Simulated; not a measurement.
# Bi2Pd: a trial structure relaxed, part 3 of 3

Aim: relax Bi2Pd from this start, AlB2 type (P6/mmm, No. 191), and see where it ends.

DFT PBE, scalar-relativistic, plane waves, PAW. Earlier steps stand in the parts before.

### Step 8. Results

What follows sums up all 3 parts. Changes of volume or cell count from the first structure of part 1.

Formation energies count from the elements, computed with the same settings in runs not shown here.

```
                          quantity                                                                       value
                              cell  a = 5.333 Å, b = 5.333 Å, c = 3.227 Å, α = 90.00°, β = 90.00°, γ = 120.00°
                       space group                                                            P6/mmm (No. 191)
                            volume                                                               26.49 Å³/atom
                   gap on the mesh                                                                none (metal)
formation energy from the elements                                                              +0.232 eV/atom
```

In words: The space group stayed P6/mmm, and from the first guess the volume went from 24.83 to 26.49 Å³/atom. The formation energy of +0.23 eV/atom is positive, so the elements lie lower than this structure; another structure of the compound can lie lower. Spin-orbit coupling is left out for Bi.

Timing: 5 timed runs behind this (inputs of 3 atoms) took 0.5 to 35 s of wall time each (median 8.5 s), on one thread of Intel Xeon 6975P-C (Granite Rapids). Of these: PBE single point, 1.2 s; PBE cell relaxation (3 runs), 8.5 to 35 s each. Each time covers all that its run computed. The hosts were shared with other jobs. The program was a development build.
